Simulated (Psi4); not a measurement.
# GeH3O (SMILES [O][GeH3]): UB3LYP/def2-TZVP

What is the vertical doublet–quartet gap of GeH3O at UB3LYP/def2-TZVP? Input form: a QCSchema input.

The calculation is run with Psi4 1.11.

1 further run of the same task is left out (it didn't finish).

## 1. The structure to begin with

GeH3O has 5 atoms, charge 0, and is taken as a doublet. SMILES: `[O][GeH3]`. Geometry: relaxed at PBE0-D4/def2-TZVP.

Bond lengths: O1–Ge2 1.795 Å, Ge2–H3 1.536 Å, Ge2–H4 1.536 Å, Ge2–H5 1.537 Å. Angles: O1–Ge2–H3 109.7°, O1–Ge2–H4 109.7°, O1–Ge2–H5 102.4°, H3–Ge2–H4 111.5°, H3–Ge2–H5 111.6°, H4–Ge2–H5 111.6°.

## 2. Energy and gradient at UB3LYP/def2-TZVP

input.json

```json
{
  "schema_name": "qcschema_input",
  "schema_version": 1,
  "molecule": {
    "schema_name": "qcschema_molecule",
    "schema_version": 2,
    "symbols": ["O", "Ge", "H", "H", "H"],
    "geometry": [-2.72857555, 0.79103936, 1.46888412, 0.1366272, -0.10639158, -0.10752542, -0.30651358, -0.17234302, -2.97575173, 1.03556992, -2.67982062, 0.89100587, 1.95718935, 2.02843202, 0.6451525],
    "molecular_charge": 0,
    "molecular_multiplicity": 2,
    "fix_symmetry": "c1",
    "fix_com": true,
    "fix_orientation": true
  },
  "driver": "gradient",
  "model": {
    "method": "b3lyp",
    "basis": "def2-TZVP"
  },
  "keywords": {
    "reference": "uks",
    "puream": true,
    "e_convergence": 1e-09,
    "d_convergence": 1e-08,
    "scf_type": "pk",
    "dft_radial_points": 99,
    "dft_spherical_points": 590,
    "maxiter": 100,
    "scf_properties": ["DIPOLE", "MULLIKEN_CHARGES", "QUADRUPOLE"]
  }
}
```

Started as:

```console
psi4 --qcschema input.json -n 1 --memory 2200MB
```

stdout:

```text
Psi4 1.11 release

gradient() will perform analytic gradient computation.

   => Loading Basis Set <=

    Name: DEF2-TZVP
    Role: ORBITAL
    Keyword: BASIS

         ---------------------------------------------------------
                                   SCF
                              UKS Reference
                        1 Threads,   2098 MiB Core
         ---------------------------------------------------------

  ==> Geometry <==

    Molecular point group: c1
    Full point group: C1

    Geometry (in Bohr), charge = 0, multiplicity = 2:

       Center              X                  Y                   Z               Mass
    ------------   -----------------  -----------------  -----------------  -----------------
         O           -2.728575550000     0.791039360000     1.468884120000    15.994914619570
         GE           0.136627200000    -0.106391580000    -0.107525420000    73.921177761000
         H           -0.306513580000    -0.172343020000    -2.975751730000     1.007825032230
         H            1.035569920000    -2.679820620000     0.891005870000     1.007825032230
         H            1.957189350000     2.028432020000     0.645152500000     1.007825032230

  Running in c1 symmetry.

  Rotational constants: A =      2.55987  B =      0.33193  C =      0.33139 [cm^-1]
  Rotational constants: A =  76742.93289  B =   9951.01843  C =   9934.74164 [MHz]
  Nuclear repulsion =  113.909881341768397

  Charge       = 0
  Multiplicity = 2
  Electrons    = 43
  Nalpha       = 22
  Nbeta        = 21

  ==> Algorithm <==

  SCF Algorithm Type is PK.
  DIIS enabled.
  MOM disabled.
  Fractional occupation disabled.
  Guess Type is SAD.
  Energy threshold   = 1.00e-09
  Density threshold  = 1.00e-08
  Integral threshold = 1.00e-12

  ==> Primary Basis <==

  Basis Set: DEF2-TZVP
    Blend: DEF2-TZVP
    Number of shells: 39
    Number of basis functions: 97
    Number of Cartesian functions: 109
    Spherical Harmonics?: true
    Max angular momentum: 3

  ==> DFT Potential <==

   => LibXC <=

    Version 7.1.2

   => Composite Functional: B3LYP <=

    B3LYP Hyb-GGA Exchange-Correlation Functional

    Deriv               =              1
    GGA                 =           TRUE
    Meta                =          FALSE

    Exchange Hybrid     =           TRUE
    MP2 Hybrid          =          FALSE

   => Exchange Functionals <=

    0.0800   Slater exchange
    0.7200         Becke 88

   => Exact (HF) Exchange <=

    0.2000               HF

   => Correlation Functionals <=

    0.1900   Vosko, Wilk & Nusair (VWN5_RPA)
    0.8100   Lee, Yang & Parr

   => LibXC Density Thresholds  <==

    XC_HYB_GGA_XC_B3LYP:  1.00E-15

   => Molecular Quadrature <=

    Radial Scheme          =       TREUTLER
    Pruning Scheme         =           NONE
    Nuclear Scheme         =       TREUTLER

    Blocking Scheme        =         OCTREE
    BS radius alpha        =              1
    Pruning alpha          =              1
    Radial Points          =             99
    Spherical Points       =            590
    Total Points           =         278566
    Total Blocks           =           2078
    Max Points             =            256
    Max Functions          =             96
    Weights Tolerance      =       1.00E-15

  ==> Integral Setup <==

  Using in-core PK algorithm.
   Calculation information:
      Number of atoms:                   5
      Number of AO shells:              39
      Number of primitives:             76
      Number of atomic orbitals:       109
      Number of basis functions:        97

      Integral cutoff                 1.00e-12
      Number of threads:                 1

  Performing in-core PK
  Using 22595762 doubles for integral storage.
  We computed 292187 shell quartets total.
  Whereas there are 304590 unique shell quartets.

  ==> DiskJK: Disk-Based J/K Matrices <==

    J tasked:                  Yes
    K tasked:                  Yes
    wK tasked:                  No
    Memory [MiB]:              938
    Schwarz Cutoff:          1E-12

  Cached 100.0% of DFT collocation blocks in 0.620 [GiB].

  Minimum eigenvalue in the overlap matrix is 5.5870544106E-03.
  Reciprocal condition number of the overlap matrix is 1.1728695677E-03.
    Using symmetric orthogonalization.

  ==> Pre-Iterations <==

  SCF Guess: Superposition of Atomic Densities via on-the-fly atomic UHF (no occupation information).

   -------------------------
    Irrep   Nso     Nmo
   -------------------------
     A         97      97
   -------------------------
    Total      97      97
   -------------------------

  ==> Iterations <==

                        Total Energy        Delta E     RMS |[F,P]|

   @UKS iter SAD: -2150.58174075685474   -2.15058e+03   0.00000e+00
   @UKS iter   1: -2152.40719011893907   -1.82545e+00   3.21049e-02 DIIS/ADIIS
   @UKS iter   2: -2145.13360960191267    7.27358e+00   8.27298e-02 DIIS/ADIIS
   @UKS iter   3: -2153.76890461904395   -8.63530e+00   1.40048e-02 DIIS/ADIIS
   @UKS iter   4: -2153.99624622671308   -2.27342e-01   3.20987e-03 DIIS/ADIIS
   @UKS iter   5: -2154.03054449285673   -3.42983e-02   1.21550e-03 DIIS/ADIIS
   @UKS iter   6: -2154.03569806072392   -5.15357e-03   9.46471e-05 DIIS
   @UKS iter   7: -2154.03574816573109   -5.01050e-05   2.02625e-05 DIIS
   @UKS iter   8: -2154.03575282435622   -4.65863e-06   5.43080e-06 DIIS
   @UKS iter   9: -2154.03575320036452   -3.76008e-07   1.88686e-06 DIIS
   @UKS iter  10: -2154.03575324661097   -4.62464e-08   4.80333e-07 DIIS
   @UKS iter  11: -2154.03575324956364   -2.95267e-09   1.33206e-07 DIIS
   @UKS iter  12: -2154.03575324979238   -2.28738e-10   3.95411e-08 DIIS
   @UKS iter  13: -2154.03575324983512   -4.27463e-11   2.46512e-08 DIIS
   @UKS iter  14: -2154.03575324985377   -1.86446e-11   1.68364e-08 DIIS
   @UKS iter  15: -2154.03575324987423   -2.04636e-11   1.17343e-08 DIIS
   @UKS iter  16: -2154.03575324988242   -8.18545e-12   1.11696e-08 DIIS
   @UKS iter  17: -2154.03575324989197   -9.54969e-12   1.07833e-08 DIIS
   @UKS iter  18: -2154.03575324990470   -1.27329e-11   1.04975e-08 DIIS
   @UKS iter  19: -2154.03575324995154   -4.68390e-11   9.70480e-09 DIIS
  Energy and wave function converged.

  ==> Post-Iterations <==

   Electrons on quadrature grid:
      Nalpha   =   21.9999999188 ; deviation = -8.124e-08
      Nbeta    =   20.9999999781 ; deviation = -2.190e-08
      Ntotal   =   42.9999998969 ; deviation = -1.031e-07

   @Spin Contamination Metric:   3.969255439E-03
   @S^2 Expected:                7.500000000E-01
   @S^2 Observed:                7.539692554E-01
   @S   Expected:                5.000000000E-01
   @S   Observed:                5.000000000E-01

    Orbital Energies [Eh]
    ---------------------

    Alpha Occupied:

       1A   -398.763406     2A    -49.805431     3A    -44.326539
       4A    -44.325863     5A    -44.325613     6A    -19.177283
       7A     -6.242020     8A     -4.415117     9A     -4.413094
      10A     -4.412294    11A     -1.242819    12A     -1.238019
      13A     -1.236406    14A     -1.234637    15A     -1.234235
      16A     -0.966644    17A     -0.566896    18A     -0.424755
      19A     -0.386899    20A     -0.382878    21A     -0.352436
      22A     -0.317699

    Alpha Virtual:

      23A     -0.006790    24A      0.017546    25A      0.048181
      26A      0.055251    27A      0.172211    28A      0.173860
      29A      0.187904    30A      0.206135    31A      0.210342
      32A      0.268347    33A      0.359228    34A      0.359482
      35A      0.405057    36A      0.415654    37A      0.470077
      38A      0.479827    39A      0.496731    40A      0.530204
      41A      0.540836    42A      0.771084    43A      0.846439
      44A      0.850093    45A      0.878736    46A      0.941674
      47A      0.952570    48A      0.968403    49A      0.974733
      50A      0.991223    51A      1.124931    52A      1.152813
      53A      1.161068    54A      1.287853    55A      1.485240
      56A      1.494213    57A      1.737259    58A      1.737851
      59A      1.804048    60A      1.851382    61A      1.897908
      62A      1.920901    63A      1.962543    64A      1.975838
      65A      1.990963    66A      2.276237    67A      2.280539
      68A      2.298601    69A      2.414384    70A      2.483505
      71A      2.506150    72A      2.584231    73A      2.595380
      74A      2.661631    75A      2.763605    76A      2.784394
      77A      2.866953    78A      2.871221    79A      2.882569
      80A      3.248786    81A      4.290649    82A      4.296023
      83A      4.656901    84A      5.076127    85A      5.076598
      86A      5.111252    87A      5.111906    88A      5.182075
      89A      5.190111    90A      5.234333    91A      5.686499
      92A      6.169853    93A      6.174551    94A      6.421218
      95A      6.477519    96A      6.836598    97A     43.299590

    Beta Occupied:

       1A   -398.763520     2A    -49.805290     3A    -44.326399
       4A    -44.325793     5A    -44.325604     6A    -19.153196
       7A     -6.241935     8A     -4.414991     9A     -4.412960
      10A     -4.412281    11A     -1.242049    12A     -1.237134
      13A     -1.236500    14A     -1.234701    15A     -1.234171
      16A     -0.898488    17A     -0.560104    18A     -0.380709
      19A     -0.373994    20A     -0.360964    21A     -0.298311

    Beta Virtual:

      22A     -0.171145    23A     -0.003080    24A      0.021034
      25A      0.055072    26A      0.056225    27A      0.174181
      28A      0.174278    29A      0.192040    30A      0.211557
      31A      0.218854    32A      0.273552    33A      0.359007
      34A      0.362050    35A      0.409301    36A      0.416344
      37A      0.478646    38A      0.480677    39A      0.502680
      40A      0.546562    41A      0.564587    42A      0.784392
      43A      0.849864    44A      0.853249    45A      0.879968
      46A      0.944545    47A      0.953032    48A      0.972700
      49A      0.975622    50A      0.995793    51A      1.128835
      52A      1.154451    53A      1.168080    54A      1.290011
      55A      1.533633    56A      1.537452    57A      1.743297
      58A      1.744237    59A      1.811628    60A      1.856017
      61A      1.918534    62A      1.942060    63A      1.978625
      64A      1.980433    65A      1.993794    66A      2.282603
      67A      2.286247    68A      2.304219    69A      2.421400
      70A      2.514447    71A      2.531199    72A      2.590333
      73A      2.595632    74A      2.672867    75A      2.793449
      76A      2.810921    77A      2.872440    78A      2.874442
      79A      2.900208    80A      3.278746    81A      4.291054
      82A      4.295911    83A      4.664115    84A      5.144740
      85A      5.144922    86A      5.156429    87A      5.159314
      88A      5.212476    89A      5.242633    90A      5.245084
      91A      5.697087    92A      6.258751    93A      6.276126
      94A      6.492431    95A      6.510340    96A      6.869953
      97A     43.325245

    Final Occupation by Irrep:
              A
    DOCC [    21 ]
    SOCC [     1 ]
    NA   [    22 ]
    NB   [    21 ]

  @UKS Final Energy: -2154.03575324995154

   => Energetics <=

    Nuclear Repulsion Energy =            113.9098813417683971
    One-Electron Energy =               -3226.5618736358683236
    Two-Electron Energy =                1030.0408923194181625
    DFT Exchange-Correlation Energy =     -71.4246532752698897
    Empirical Dispersion Energy =           0.0000000000000000
    VV10 Nonlocal Energy =                  0.0000000000000000
    Total Energy =                      -2154.0357532499515401

  UHF NO Occupations:
  HONO-2 :   20  A 1.9994118
  HONO-1 :   21  A 1.9993209
  HONO-0 :   22  A 1.0000000
  LUNO+0 :   23  A 0.0006791
  LUNO+1 :   24  A 0.0005882
  LUNO+2 :   25  A 0.0003955
  LUNO+3 :   26  A 0.0003049

Computation Completed

Properties will be evaluated at   0.000000,   0.000000,   0.000000 [a0]

Properties computed using the SCF density matrix

 Multipole Moments:

 ------------------------------------------------------------------------------------
     Multipole            Electronic (a.u.)      Nuclear  (a.u.)        Total (a.u.)
 ------------------------------------------------------------------------------------

 L = 1.  Multiply by 2.5417464519 to convert [e a0] to [Debye]
 Dipole X            :         15.4676912          -14.7702883            0.6974029
 Dipole Y            :         -2.3107380            2.1000527           -0.2106853
 Dipole Z            :         -7.2493719            6.8706662           -0.3787058
 Magnitude           :                                                    0.8210830

 L = 2.  Multiply by 1.3450342976 to convert [e a0^2] to [Debye ang]
 Quadrupole XX       :        -85.3567970           65.1552858          -20.2015112
 Quadrupole XY       :         17.5541265          -16.4847273            1.0693992
 Quadrupole XZ       :         30.6853123          -29.4363063            1.2490060
 Quadrupole YY       :        -34.8978587           16.6938367          -18.2040220
 Quadrupole YZ       :         -9.1996705            9.0953969           -0.1042736
 Quadrupole ZZ       :        -46.8192971           27.6961509          -19.1231461
 Traceless XX        :        -29.6654794           28.6401946           -1.0252848
 Traceless YY        :         20.7934589          -19.8212545            0.9722044
 Traceless ZZ        :          8.8720205           -8.8189402            0.0530803

 ------------------------------------------------------------------------------------
  Mulliken Charges: (a.u.)
   Center  Symbol    Alpha    Beta     Spin     Total
       1     O     4.64813  3.69215  0.95598 -0.34028
       2    GE    15.79359 15.83954 -0.04595  0.36687
       3     H     0.51295  0.50226  0.01069 -0.01522
       4     H     0.51296  0.50226  0.01071 -0.01522
       5     H     0.53236  0.46380  0.06857  0.00384

   Total alpha = 22.00000, Total beta = 21.00000, Total charge =  0.00000

	total time  =         18 seconds =       0.30 minutes

         ------------------------------------------------------------
                                   SCF GRAD
         ------------------------------------------------------------

  ==> Geometry <==

    Molecular point group: c1
    Full point group: C1

    Geometry (in Bohr), charge = 0, multiplicity = 2:

       Center              X                  Y                   Z               Mass
    ------------   -----------------  -----------------  -----------------  -----------------
         O           -2.728575550000     0.791039360000     1.468884120000    15.994914619570
         GE           0.136627200000    -0.106391580000    -0.107525420000    73.921177761000
         H           -0.306513580000    -0.172343020000    -2.975751730000     1.007825032230
         H            1.035569920000    -2.679820620000     0.891005870000     1.007825032230
         H            1.957189350000     2.028432020000     0.645152500000     1.007825032230

  Nuclear repulsion =  113.909881341768397

  ==> Basis Set <==

  Basis Set: DEF2-TZVP
    Blend: DEF2-TZVP
    Number of shells: 39
    Number of basis functions: 97
    Number of Cartesian functions: 109
    Spherical Harmonics?: true
    Max angular momentum: 3

  ==> DirectJKGrad: Integral-Direct SCF Gradients <==

    Gradient:                    1
    J tasked:                  Yes
    K tasked:                  Yes
    wK tasked:                  No
    Integrals threads:           1
    Schwarz Cutoff:          1E-12

  ==> DFT Potential <==

   => LibXC <=

    Version 7.1.2

   => Composite Functional: B3LYP <=

    B3LYP Hyb-GGA Exchange-Correlation Functional

    Deriv               =              1
    GGA                 =           TRUE
    Meta                =          FALSE

    Exchange Hybrid     =           TRUE
    MP2 Hybrid          =          FALSE

   => Exchange Functionals <=

    0.0800   Slater exchange
    0.7200         Becke 88

   => Exact (HF) Exchange <=

    0.2000               HF

   => Correlation Functionals <=

    0.1900   Vosko, Wilk & Nusair (VWN5_RPA)
    0.8100   Lee, Yang & Parr

   => LibXC Density Thresholds  <==

    XC_HYB_GGA_XC_B3LYP:  1.00E-15

   => Molecular Quadrature <=

    Radial Scheme          =       TREUTLER
    Pruning Scheme         =           NONE
    Nuclear Scheme         =       TREUTLER

    Blocking Scheme        =         OCTREE
    BS radius alpha        =              1
    Pruning alpha          =              1
    Radial Points          =             99
    Spherical Points       =            590
    Total Points           =         278566
    Total Blocks           =           2078
    Max Points             =            256
    Max Functions          =             96
    Weights Tolerance      =       1.00E-15

  -Total Gradient:
     Atom            X                  Y                   Z
    ------   -----------------  -----------------  -----------------
       1        0.003474372206    -0.001239234417    -0.002010178815
       2       -0.002402733322     0.001450687083     0.001764656529
       3       -0.000057859581    -0.000071778310     0.000728665903
       4       -0.000393167661     0.000559110711    -0.000248493054
       5       -0.000617262979    -0.000698769737    -0.000235807650

	total time  =          7 seconds =       0.12 minutes

    Psi4 run time: 0:00:25.08
```

The result, in JSON:

```text
{
 "driver": "gradient",
 "model": {
  "method": "b3lyp",
  "basis": "def2-TZVP"
 },
 "success": true,
 "return_result": [0.003474372206370341, -0.001239234416526111, -0.0020101788146771465, -0.002402733322216258, 0.0014506870831451739, 0.0017646565286383795, -5.785958108471892e-05, -7.17783096163549e-05, 0.0007286659033314269, -0.0003931676610460927, 0.0005591107110695104, -0.00024849305396445337, -0.0006172629791801054, -0.0006987697370799545, -0.00023580765040912693],
 "properties": {
  "calcinfo_nbasis": 97,
  "calcinfo_nmo": 97,
  "calcinfo_nalpha": 22,
  "calcinfo_nbeta": 21,
  "calcinfo_natom": 5,
  "nuclear_repulsion_energy": 113.9098813417684,
  "return_energy": -2154.0357532499515,
  "return_gradient": [0.003474372206370341, -0.001239234416526111, -0.0020101788146771465, -0.002402733322216258, 0.0014506870831451739, 0.0017646565286383795, -5.785958108471892e-05, -7.17783096163549e-05, 0.0007286659033314269, -0.0003931676610460927, 0.0005591107110695104, -0.00024849305396445337, -0.0006172629791801054, -0.0006987697370799545, -0.00023580765040912693],
  "scf_one_electron_energy": -3226.5618736358683,
  "scf_two_electron_energy": 1030.0408923194182,
  "scf_xc_energy": -71.42465327526989,
  "scf_dipole_moment": [0.6974029344731836, -0.21068532611357593, -0.3787057610311173],
  "scf_total_energy": -2154.0357532499515,
  "scf_total_gradient": [0.003474372206370341, -0.001239234416526111, -0.0020101788146771465, -0.002402733322216258, 0.0014506870831451739, 0.0017646565286383795, -5.785958108471892e-05, -7.17783096163549e-05, 0.0007286659033314269, -0.0003931676610460927, 0.0005591107110695104, -0.00024849305396445337, -0.0006172629791801054, -0.0006987697370799545, -0.00023580765040912693],
  "scf_iterations": 19
 }
}
```

It took 26 s on 1 thread of Intel Xeon 6975P-C (Granite Rapids), shared host; peak memory 1.1 GiB.

(Continued in part 2 of 2.)
